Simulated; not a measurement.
**C8O8Zr: relaxing the atoms, batch in weak fields and harmonic vibrations**

The task, for C8O8Zr: 3 runs in a chain (relaxing the atoms, batch in weak fields and harmonic vibrations).

Computed with an electronic-structure code (DFT PBE, Gaussian basis def2-SVP, unless a step's input says otherwise).

## (1) The structure to begin with

Bond lengths (14 of 16 bonds, heavy atoms first): Zr1–C2 2.360 Å, Zr1–C3 2.360 Å, Zr1–C4 2.360 Å, Zr1–C5 2.360 Å, Zr1–C6 2.360 Å, Zr1–C7 2.360 Å, Zr1–C8 2.360 Å, Zr1–C9 2.360 Å, C2–O10 1.140 Å, C3–O11 1.140 Å, C4–O12 1.140 Å, C5–O13 1.140 Å, C6–O14 1.140 Å, C7–O15 1.140 Å. Angles (14 of 36 angles, heavy atoms first): Zr1–C2–O10 180.0°, C2–Zr1–C3 70.5°, C2–Zr1–C4 70.5°, C2–Zr1–C5 109.5°, C2–Zr1–C6 70.5°, C2–Zr1–C7 109.5°, C2–Zr1–C8 109.5°, C2–Zr1–C9 180.0°, C3–Zr1–C4 109.5°, C3–Zr1–C5 70.5°, C3–Zr1–C6 109.5°, C3–Zr1–C7 70.5°, C3–Zr1–C8 180.0°, C3–Zr1–C9 109.5°.

As a file:

```xyz
17

Zr    0.0000    0.0000    0.0000
C     1.3625    1.3625    1.3625
C     1.3625    1.3625   -1.3625
C     1.3625   -1.3625    1.3625
C     1.3625   -1.3625   -1.3625
C    -1.3625    1.3625    1.3625
C    -1.3625    1.3625   -1.3625
C    -1.3625   -1.3625    1.3625
C    -1.3625   -1.3625   -1.3625
O     2.0207    2.0207    2.0207
O     2.0207    2.0207   -2.0207
O     2.0207   -2.0207    2.0207
O     2.0207   -2.0207   -2.0207
O    -2.0207    2.0207    2.0207
O    -2.0207    2.0207   -2.0207
O    -2.0207   -2.0207    2.0207
O    -2.0207   -2.0207   -2.0207
```

## (2) Relaxing the atoms: C8O8Zr

Input file input.yaml:

```yaml
relax:
  f_tol: 0.001
  max_steps: 200
crystal:
  periodic: [false, false, false]
  atoms:
    - { symbol: Zr, position_ang: [0.0, 0.0, 0.0] }
    - { symbol: C, position_ang: [1.362547, 1.362547, 1.362547] }
    - { symbol: C, position_ang: [1.362547, 1.362547, -1.362547] }
    - { symbol: C, position_ang: [1.362547, -1.362547, 1.362547] }
    - { symbol: C, position_ang: [1.362547, -1.362547, -1.362547] }
    - { symbol: C, position_ang: [-1.362547, 1.362547, 1.362547] }
    - { symbol: C, position_ang: [-1.362547, 1.362547, -1.362547] }
    - { symbol: C, position_ang: [-1.362547, -1.362547, 1.362547] }
    - { symbol: C, position_ang: [-1.362547, -1.362547, -1.362547] }
    - { symbol: O, position_ang: [2.020726, 2.020726, 2.020726] }
    - { symbol: O, position_ang: [2.020726, 2.020726, -2.020726] }
    - { symbol: O, position_ang: [2.020726, -2.020726, 2.020726] }
    - { symbol: O, position_ang: [2.020726, -2.020726, -2.020726] }
    - { symbol: O, position_ang: [-2.020726, 2.020726, 2.020726] }
    - { symbol: O, position_ang: [-2.020726, 2.020726, -2.020726] }
    - { symbol: O, position_ang: [-2.020726, -2.020726, 2.020726] }
    - { symbol: O, position_ang: [-2.020726, -2.020726, -2.020726] }
basis:
  gaussian: { orbitals: def2-SVP }
hamiltonian:
  xc: pbe
scf:
  lower_state_search: light
```

Command:

```sh
$ dft run input.yaml --threads 8 --pin off --max-ram 24576MiB --backend cpu --events-out ev --progress --plain --runs-dir out
```

The log of the run (excerpt; [...] marks lines left out):

```text
Warning: RAYON_NUM_THREADS=8 ignored (pool sized by the plan → 8); use --threads N
[...]
Functional definition: PBE
[...]
2686 factors; their error is unknown
[...]
mean field -25908.84362821 eV, -952.1324416917 hartree, gradient 7.5e-6 eV, S^2 0.000000; 0 other end points of the search recorded, 0 dependent functions left out
[...]
reference -25908.84372485 eV, -952.1324452431 hartree; 62, 62 occupied and 193, 193 virtual orbitals, 2686 factors
relax step   1: F+E_penalty+E_count = -25908.84362821 eV  Δ(F+E_penalty+E_count) = +0.000e0 eV  max|allowed force component| = 1.199e0 eV/Å  Δτ_max = 0.0000 Å  (34 SCF iters, accepted)
[...]
relax step   3: F+E_penalty+E_count = -25908.99487640 eV  Δ(F+E_penalty+E_count) = -2.063e-2 eV  max|allowed force component| = 1.758e-2 eV/Å  Δτ_max = 0.0235 Å  (34 SCF iters, accepted)
[...]
relax step   4: F+E_penalty+E_count = -25908.99490826 eV  Δ(F+E_penalty+E_count) = -3.186e-5 eV  max|allowed force component| = 2.885e-4 eV/Å  Δτ_max = 0.0003 Å  (25 SCF iters, accepted)
2686 factors; their error is unknown
mean field -25908.99490826 eV, -952.1380011309 hartree, gradient 3.5e-5 eV, S^2 0.000000; 1 other end points of the search recorded, 0 dependent functions left out
[...]
reference -25908.99500569 eV, -952.1380047115 hartree; 62, 62 occupied and 193, 193 virtual orbitals, 2686 factors
Total energy: -25908.99500569 eV, -952.1380047115 hartree
Atom 0 at    -0.000000    -0.000000    -0.000000 Å, force     0.000000     0.000000     0.000000 eV/Å
Atom 1 at     1.342692     1.342692     1.342692 Å, force     0.000285     0.000285     0.000285 eV/Å
Atom 2 at     1.342692     1.342692    -1.342692 Å, force     0.000285     0.000285    -0.000285 eV/Å
Atom 3 at     1.342692    -1.342692     1.342692 Å, force     0.000285    -0.000285     0.000285 eV/Å
Atom 4 at     1.342692    -1.342692    -1.342692 Å, force     0.000285    -0.000285    -0.000285 eV/Å
Atom 5 at    -1.342692     1.342692     1.342692 Å, force    -0.000285     0.000285     0.000285 eV/Å
Atom 6 at    -1.342692     1.342692    -1.342692 Å, force    -0.000285     0.000285    -0.000285 eV/Å
Atom 7 at    -1.342692    -1.342692     1.342692 Å, force    -0.000285    -0.000285     0.000285 eV/Å
Atom 8 at    -1.342692    -1.342692    -1.342692 Å, force    -0.000285    -0.000285    -0.000285 eV/Å
Atom 9 at     2.010021     2.010021     2.010021 Å, force    -0.000289    -0.000289    -0.000289 eV/Å
Atom 10 at     2.010021     2.010021    -2.010021 Å, force    -0.000289    -0.000289     0.000289 eV/Å
Atom 11 at     2.010021    -2.010021     2.010021 Å, force    -0.000289     0.000289    -0.000289 eV/Å
Atom 12 at     2.010021    -2.010021    -2.010021 Å, force    -0.000289     0.000289     0.000289 eV/Å
Atom 13 at    -2.010021     2.010021     2.010021 Å, force     0.000289    -0.000289    -0.000289 eV/Å
Atom 14 at    -2.010021     2.010021    -2.010021 Å, force     0.000289    -0.000289     0.000289 eV/Å
Atom 15 at    -2.010021    -2.010021     2.010021 Å, force     0.000289     0.000289    -0.000289 eV/Å
Atom 16 at    -2.010021    -2.010021    -2.010021 Å, force     0.000289     0.000289     0.000289 eV/Å
Dipole moment:     0.000000     0.000000     0.000000 e Å
```

Wall time 21 s (8 threads of Intel Xeon Platinum 8259CL at 2.50GHz (Skylake/Cascade Lake), shared host); peak memory 0.55 GiB.

The steps of the relaxation:

```
step  energy from step 1 (eV)  largest force component (eV/Å)
   1                   0.0000                          1.1989
   2                  -0.1306                          0.0706
   3                  -0.1512                          0.0176
   4                  -0.1513                          0.0003
```

Step 1 is the start.

Before: Bond lengths (14 of 16 bonds, heavy atoms first): Zr1–C2 2.360 Å, Zr1–C3 2.360 Å, Zr1–C4 2.360 Å, Zr1–C5 2.360 Å, Zr1–C6 2.360 Å, Zr1–C7 2.360 Å, Zr1–C8 2.360 Å, Zr1–C9 2.360 Å, C2–O10 1.140 Å, C3–O11 1.140 Å, C4–O12 1.140 Å, C5–O13 1.140 Å, C6–O14 1.140 Å, C7–O15 1.140 Å. Angles (14 of 36 angles, heavy atoms first): Zr1–C2–O10 180.0°, C2–Zr1–C3 70.5°, C2–Zr1–C4 70.5°, C2–Zr1–C5 109.5°, C2–Zr1–C6 70.5°, C2–Zr1–C7 109.5°, C2–Zr1–C8 109.5°, C2–Zr1–C9 180.0°, C3–Zr1–C4 109.5°, C3–Zr1–C5 70.5°, C3–Zr1–C6 109.5°, C3–Zr1–C7 70.5°, C3–Zr1–C8 180.0°, C3–Zr1–C9 109.5°.

After: Bond lengths (14 of 16 bonds, heavy atoms first): Zr1–C2 2.326 Å, Zr1–C3 2.326 Å, Zr1–C4 2.326 Å, Zr1–C5 2.326 Å, Zr1–C6 2.326 Å, Zr1–C7 2.326 Å, Zr1–C8 2.326 Å, Zr1–C9 2.326 Å, C2–O10 1.156 Å, C3–O11 1.156 Å, C4–O12 1.156 Å, C5–O13 1.156 Å, C6–O14 1.156 Å, C7–O15 1.156 Å. Angles (14 of 36 angles, heavy atoms first): Zr1–C2–O10 180.0°, C2–Zr1–C3 70.5°, C2–Zr1–C4 70.5°, C2–Zr1–C5 109.5°, C2–Zr1–C6 70.5°, C2–Zr1–C7 109.5°, C2–Zr1–C8 109.5°, C2–Zr1–C9 180.0°, C3–Zr1–C4 109.5°, C3–Zr1–C5 70.5°, C3–Zr1–C6 109.5°, C3–Zr1–C7 70.5°, C3–Zr1–C8 180.0°, C3–Zr1–C9 109.5°.

## (3) Batch in weak fields

It takes final geometries of earlier steps.

Input file input.yaml:

```yaml
hamiltonian:
  xc: pbe
scf:
  lower_state_search: light
batch:
  members: [f0p.yaml, f0m.yaml, f1p.yaml, f1m.yaml, f2p.yaml, f2m.yaml]
output:
  forces: true
# f0m.yaml, one of 6 members:
crystal:
  periodic: [false, false, false]
  atoms:
    - { symbol: Zr, position_ang: [0.0, 0.0, 0.0] }
    - { symbol: C, position_ang: [1.34269216, 1.34269216, 1.34269216] }
    - { symbol: C, position_ang: [1.34269216, 1.34269216, -1.34269217] }
    - { symbol: C, position_ang: [1.34269216, -1.34269217, 1.34269217] }
    - { symbol: C, position_ang: [1.34269217, -1.34269217, -1.34269217] }
    - { symbol: C, position_ang: [-1.34269216, 1.34269217, 1.34269217] }
    - { symbol: C, position_ang: [-1.34269217, 1.34269217, -1.34269217] }
    - { symbol: C, position_ang: [-1.34269216, -1.34269217, 1.34269217] }
    - { symbol: C, position_ang: [-1.34269216, -1.34269217, -1.34269217] }
    - { symbol: O, position_ang: [2.01002136, 2.01002136, 2.01002136] }
    - { symbol: O, position_ang: [2.01002136, 2.01002136, -2.01002136] }
    - { symbol: O, position_ang: [2.01002136, -2.01002136, 2.01002136] }
    - { symbol: O, position_ang: [2.01002137, -2.01002136, -2.01002136] }
    - { symbol: O, position_ang: [-2.01002136, 2.01002137, 2.01002136] }
    - { symbol: O, position_ang: [-2.01002136, 2.01002137, -2.01002136] }
    - { symbol: O, position_ang: [-2.01002136, -2.01002136, 2.01002137] }
    - { symbol: O, position_ang: [-2.01002136, -2.01002136, -2.01002137] }
basis:
  gaussian:
    orbitals: def2-SVP
    point_charges:
      - { charge: 2.500062, position_ang: [60.0, 0.0, 0.0] }
      - { charge: -2.500062, position_ang: [-60.0, 0.0, 0.0] }
```

Command:

```sh
$ dft run input.yaml --threads 8 --pin off --max-ram 24576MiB --backend cpu --events-out ev --progress --plain --runs-dir out
```

The log of the run (excerpt; [...] marks lines left out):

```text
Warning: RAYON_NUM_THREADS=8 ignored (pool sized by the plan → 8); use --threads N
[...]
[... 1 set-up line as earlier in the session ...]
[...]
Member 1: Total energy: -25908.99539432 eV, -952.1380189935 hartree
Member 1: Atom 0 at     0.000000     0.000000     0.000000 Å, force     0.027094    -0.000000    -0.000000 eV/Å
Member 1: Atom 1 at     1.342692     1.342692     1.342692 Å, force    -0.018261    -0.016360    -0.016360 eV/Å
Member 1: Atom 2 at     1.342692     1.342692    -1.342692 Å, force    -0.018261    -0.016360     0.016361 eV/Å
Member 1: Atom 3 at     1.342692    -1.342692     1.342692 Å, force    -0.018262     0.016361    -0.016361 eV/Å
Member 1: Atom 4 at     1.342692    -1.342692    -1.342692 Å, force    -0.018262     0.016361     0.016361 eV/Å
Member 1: Atom 5 at    -1.342692     1.342692     1.342692 Å, force    -0.018847     0.016907     0.016907 eV/Å
[...]
Member 2: Atom 8 at    -1.342692    -1.342692    -1.342692 Å, force     0.016360     0.018261     0.016360 eV/Å
Member 2: Atom 9 at     2.010021     2.010021     2.010021 Å, force    -0.013722    -0.015423    -0.013722 eV/Å
Member 2: Atom 10 at     2.010021     2.010021    -2.010021 Å, force    -0.013721    -0.015423     0.013721 eV/Å
Member 2: Atom 11 at     2.010021    -2.010021     2.010021 Å, force     0.013181    -0.014912     0.013181 eV/Å
Member 2: Atom 12 at     2.010021    -2.010021    -2.010021 Å, force     0.013181    -0.014912    -0.013181 eV/Å
Member 2: Atom 13 at    -2.010021     2.010021     2.010021 Å, force     0.013721    -0.015423    -0.013721 eV/Å
Member 2: Atom 14 at    -2.010021     2.010021    -2.010021 Å, force     0.013721    -0.015422     0.013721 eV/Å
Member 2: Atom 15 at    -2.010021    -2.010021     2.010021 Å, force    -0.013181    -0.014912     0.013181 eV/Å
Member 2: Atom 16 at    -2.010021    -2.010021    -2.010021 Å, force    -0.013180    -0.014912    -0.013180 eV/Å
Member 2: Dipole moment:    -0.000001     0.038921     0.000000 e Å
```

Run time: 23 s. Hardware: 8 threads of Intel Xeon Platinum 8259CL at 2.50GHz (Skylake/Cascade Lake), shared host; peak memory 2.7 GiB.

## (4) Harmonic vibrations

It takes the final geometry of step 3.

input.yaml: that of step 3 with these lines changed.

```diff
@@ -1,10 +1 @@
-hamiltonian:
-  xc: pbe
-scf:
-  lower_state_search: light
-batch:
-  members: [f0p.yaml, f0m.yaml, f1p.yaml, f1m.yaml, f2p.yaml, f2m.yaml]
-output:
-  forces: true
-# f0m.yaml, one of 6 members:
 crystal:
@@ -30,6 +21,7 @@
 basis:
-  gaussian:
-    orbitals: def2-SVP
-    point_charges:
-      - { charge: 2.500062, position_ang: [60.0, 0.0, 0.0] }
-      - { charge: -2.500062, position_ang: [-60.0, 0.0, 0.0] }
+  gaussian: { orbitals: def2-SVP }
+hamiltonian:
+  xc: pbe
+scf:
+  lower_state_search: light
+phonons: {}
```

Command:

```sh
$ dft run input.yaml --threads 8 --pin off --max-ram 24576MiB --backend cpu --events-out ev --progress --plain --runs-dir out
```

The log of the run (excerpt; [...] marks lines left out):

```text
Warning: RAYON_NUM_THREADS=8 ignored (pool sized by the plan → 8); use --threads N
[...]
[... 1 set-up line as earlier in the session ...]
[...]
2686 factors; their error is unknown
[...]
mean field -25908.99490826 eV, -952.1380011309 hartree, gradient 4.9e-6 eV, S^2 0.000000; 0 other end points of the search recorded, 0 dependent functions left out
[...]
reference -25908.99500569 eV, -952.1380047114 hartree; 62, 62 occupied and 193, 193 virtual orbitals, 2686 factors
[...]
2686 factors; their error is unknown
mean field -25908.99483952 eV, -952.1379986048 hartree, gradient 1.8e-6 eV, S^2 0.000000; 0 other end points of the search recorded, 0 dependent functions left out
[...]
reference -25908.99493695 eV, -952.1380021853 hartree; 62, 62 occupied and 193, 193 virtual orbitals, 2686 factors
[...]
2686 factors; their error is unknown
[...]
Atom 7 at    -1.342692    -1.342692     1.342692 Å, force    -0.000286    -0.000286     0.000286 eV/Å
Atom 8 at    -1.342692    -1.342692    -1.342692 Å, force    -0.000286    -0.000286    -0.000286 eV/Å
Atom 9 at     2.010021     2.010021     2.010021 Å, force    -0.000289    -0.000289    -0.000289 eV/Å
Atom 10 at     2.010021     2.010021    -2.010021 Å, force    -0.000289    -0.000289     0.000289 eV/Å
Atom 11 at     2.010021    -2.010021     2.010021 Å, force    -0.000289     0.000289    -0.000289 eV/Å
Atom 12 at     2.010021    -2.010021    -2.010021 Å, force    -0.000289     0.000289     0.000289 eV/Å
Atom 13 at    -2.010021     2.010021     2.010021 Å, force     0.000289    -0.000289    -0.000289 eV/Å
Atom 14 at    -2.010021     2.010021    -2.010021 Å, force     0.000289    -0.000289     0.000289 eV/Å
Atom 15 at    -2.010021    -2.010021     2.010021 Å, force     0.000289     0.000289    -0.000289 eV/Å
Atom 16 at    -2.010021    -2.010021    -2.010021 Å, force     0.000289     0.000289     0.000289 eV/Å
Dipole moment:    -0.000000    -0.000000    -0.000000 e Å
[...]
```

Run time: 45 s. Hardware: 8 threads of Intel Xeon Platinum 8259CL at 2.50GHz (Skylake/Cascade Lake), shared host; peak memory 0.56 GiB.

Harmonic frequencies from the force constants, with rigid motions projected out (i: imaginary):

```csv
mode,cm⁻¹,IR (km/mol)
1,45,0.0
2,45,0.0
3,75,0.0
4,75,0.0
5,75,0.0
6,78,0.0
7,78,0.0
8,78,0.0
9,80,0.0
10,80,0.0
11,80,2.6
12,80,2.6
13,80,2.6
14,251,0.0
15,270,33.1
16,270,33.1
17,270,33.1
18,270,0.0
19,270,0.0
20,270,0.0
21,295,0.0
22,295,0.0
23,295,0.0
24,300,0.0
25,415,0.0
26,415,0.0
27,415,0.0
28,417,0.0
29,417,0.0
30,459,0.0
31,459,0.0
32,469,17.0
33,469,17.0
34,469,17.0
35,472,0.0
36,472,0.0
37,472,0.0
38,2012,2147.2
39,2012,2147.2
40,2012,2147.2
41,2014,0.0
42,2020,0.0
43,2020,0.0
44,2020,0.0
45,2105,0.0
```

## (5) The runs side by side

| step | energy above the lowest (eV) | charge | 2S+1 typed | ⟨S²⟩ | dipole (D) | time |
| --- | --- | --- | --- | --- | --- | --- |
| 2 | 0.000 | 0 | 1 | 0.00 | 0.00 | 21 s |
| 4 | 0.000 | 0 | 1 | 0.00 | 0.00 | 45 s |

```
                     quantity            value
 mean polarisability (step 3)         28.02 Å³
harmonic frequencies (step 4)  45 to 2105 cm⁻¹
   zero-point energy (step 4)         1.614 eV
```

What this shows: In step 4 all modes are real: a minimum.
